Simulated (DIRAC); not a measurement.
# FrLi+ at HF/dyall-v2z (X2C-1eSO, open shell 1 in 2 spinors, uncontracted yes)

Aim: a point of an energy scan of FrLi+. 

The calculation is run with DIRAC 26.1 (patched).

### Step 1. The system as given

The species is FrLi+ (2 atoms), typed as a doublet with charge +1.

Bond lengths: Fr1–Li2 4.240 Å.

### Step 2. A point of an energy scan at HF/dyall-v2z (X2C-1eSO, open shell 1 in 2 spinors, uncontracted yes)

FrLi.mol reads:

```
DIRAC
FrLi
dyall-v2z
C   2  1           A
       87.    1
Fr        0.00000000      0.00000000      0.00000000
LARGE BASIS dyall.v2z
        3.    1
Li        0.00000000      0.00000000      4.23984000
LARGE BASIS dyall.v2z
FINISH
```

scf.inp reads:

```
! DIRAC input
**DIRAC
.WAVE FUNCTION
**HAMILTONIAN
.X2C
.NOAMFI
**INTEGRALS
*READIN
.UNCONTRACT
**WAVE FUNCTION
.SCF
*SCF
.CLOSED SHELL
 88
.OPEN SHELL
 1
 1/2
**END OF INPUT
```

Started as:

```bash
$ pam --inp=scf.inp --mol=FrLi.mol --noarch --mw=163 --aw=368
```

Standard output:

```text
SCF - CYCLE
                                   -----------

* Convergence on norm of error vector (gradient).
  Desired convergence:1.000D-07
  Allowed convergence:1.000D-06

* ERGVAL - convergence in total energy
* FCKVAL - convergence in maximum change in total Fock matrix
* EVCVAL - convergence in error vector (gradient)
--------------------------------------------------------------------------------------------------------------------------------
           Energy               ERGVAL    FCKVAL    EVCVAL      Conv.acc    CPU          Integrals
--------------------------------------------------------------------------------------------------------------------------------
It.    1    -15214.91089205      0.00D+00  0.00D+00  0.00D+00               0.11207402s   Atom. scrpot
It.    2    -24305.99356041      9.09D+03  7.54D+01  4.26D+01               2.82000000s   LL
It.    3    -24306.20673576      2.13D-01 -2.50D-01  4.94D-01   DIIS   2    2.61900000s   LL
It.    4    -24306.21005103      3.32D-03 -1.98D-01  3.17D-01   DIIS   3    2.61600000s   LL
[... 9 lines of this table left out ...]
It.   14    -24306.21202925      5.46D-11 -1.82D-07  8.15D-08   DIIS   9    1.96600000s   LL
--------------------------------------------------------------------------------------------------------------------------------
* Convergence after   14 iterations.
      No 2-ints    :    0.11200000s
      LL           :    2.41123077s

                                   TOTAL ENERGY
                                   ------------

   Charge of molecule : 1

   Electronic energy                        :    -24338.787610388616

   Other contributions to the total energy
   Nuclear repulsion energy                 :        32.575581142681

   Sum of all contributions to the energy
   Total energy                             :    -24306.212029245933

[... 42 lines left out ...]
* Block   4 in E1 :  Omega =  7/2
  * Closed shell, f = 1.0000
     -10.071993606  ( 2)
  * Virtual eigenvalues, f = 0.0000
       2.089564900  ( 2)         12.397430266  ( 2)         39.067602955  ( 2)        104.169009068  ( 2)        266.412777899  ( 2)
     699.362269863  ( 2)       2074.886280406  ( 2)

* Occupation in fermion symmetry E1
  * Inactive orbitals
      1/2  1/2  1/2  1/2  3/2  1/2  1/2  3/2  1/2  3/2  1/2  5/2  3/2  1/2  1/2  1/2  3/2  1/2
      3/2  1/2  5/2  3/2  1/2  5/2  3/2  1/2  7/2  5/2  3/2  1/2  1/2  1/2  3/2  1/2  3/2  1/2
      1/2  5/2  3/2  1/2  1/2  1/2  3/2  1/2
  * Active orbitals
      1/2
  * Virtual orbitals
      1/2  1/2  3/2  1/2  1/2  1/2  3/2  1/2  1/2  3/2  1/2  1/2  1/2  3/2  3/2  5/2  1/2  3/2
      1/2  1/2  1/2  3/2  1/2  1/2  1/2  3/2  1/2  3/2  1/2  5/2  3/2  1/2  1/2  3/2  1/2  1/2
      3/2  1/2  1/2  1/2  5/2  3/2  1/2  7/2  5/2  3/2  1/2  1/2  3/2  1/2  3/2  1/2  5/2  3/2
      1/2  1/2  3/2  1/2  1/2  1/2  3/2  1/2  5/2  3/2  1/2  5/2  3/2  1/2  7/2  5/2  3/2  1/2
      1/2  3/2  1/2  1/2  3/2  1/2  1/2  1/2  3/2  1/2  5/2  3/2  1/2  5/2  3/2  1/2  7/2  5/2
      3/2  1/2  1/2  3/2  1/2  1/2  5/2  3/2  1/2  3/2  1/2  7/2  5/2  3/2  1/2  5/2  3/2  1/2
      1/2  1/2  3/2  1/2  5/2  3/2  1/2  1/2  7/2  5/2  3/2  1/2  3/2  1/2  5/2  3/2  1/2  1/2
      1/2  3/2  1/2  3/2  1/2  5/2  3/2  1/2  5/2  3/2  1/2  7/2  5/2  3/2  1/2  1/2  1/2  1/2
      3/2  1/2  3/2  1/2  5/2  3/2  1/2  5/2  3/2  1/2  7/2  5/2  3/2  1/2  1/2  1/2  3/2  1/2
      3/2  1/2  5/2  3/2  1/2  1/2  1/2  1/2  3/2  1/2  3/2  1/2  5/2  3/2  1/2  1/2  1/2  3/2
      1/2  1/2  3/2  1/2  5/2  3/2  1/2  1/2  3/2  1/2  1/2  1/2  1/2  3/2  1/2  1/2  1/2  3/2
      1/2  1/2  1/2  3/2  1/2  1/2  1/2  1/2  3/2  1/2  1/2  1/2  3/2  1/2  1/2

* Occupation of subblocks
                       E1 :   1/2  3/2  5/2  7/2
  closed shells (f=1.0000):   25   13    5    1
  open shell #1 (f=0.5000):    1    0    0    0
 virtual shells (f=0.0000):  117   63   26    7
tot.num. of pos.erg shells:  143   76   31    8

* HOMO - LUMO gap:

    E(LUMO) :    -0.10479924 au (symmetry E1 )
  - E(HOMO) :    -0.26916572 au (symmetry E1 )
  ------------------------------------------
    gap     :     0.16436648 au

 * Closing HDF5 checkpoint file
    - Checkpoint file contains all required data, can be used for restarts
    - Checkpoint file closed

*****************************************************
********** E N D   of   D I R A C  output  **********
*****************************************************

>>>> Total WALL time used in DIRAC: 32s
```

Wall time 33 s (1 thread of Arm Neoverse V1, shared host); peak memory 0.085 GiB.

### Step 3. Summary of results

At HF/dyall-v2z (X2C-1eSO, open shell 1 in 2 spinors, uncontracted yes):

| quantity | value |
| --- | --- |
| total energy | -24306.21203 Eh |
| HOMO energy (partly filled) | -7.32 eV |
| LUMO energy | -2.85 eV |
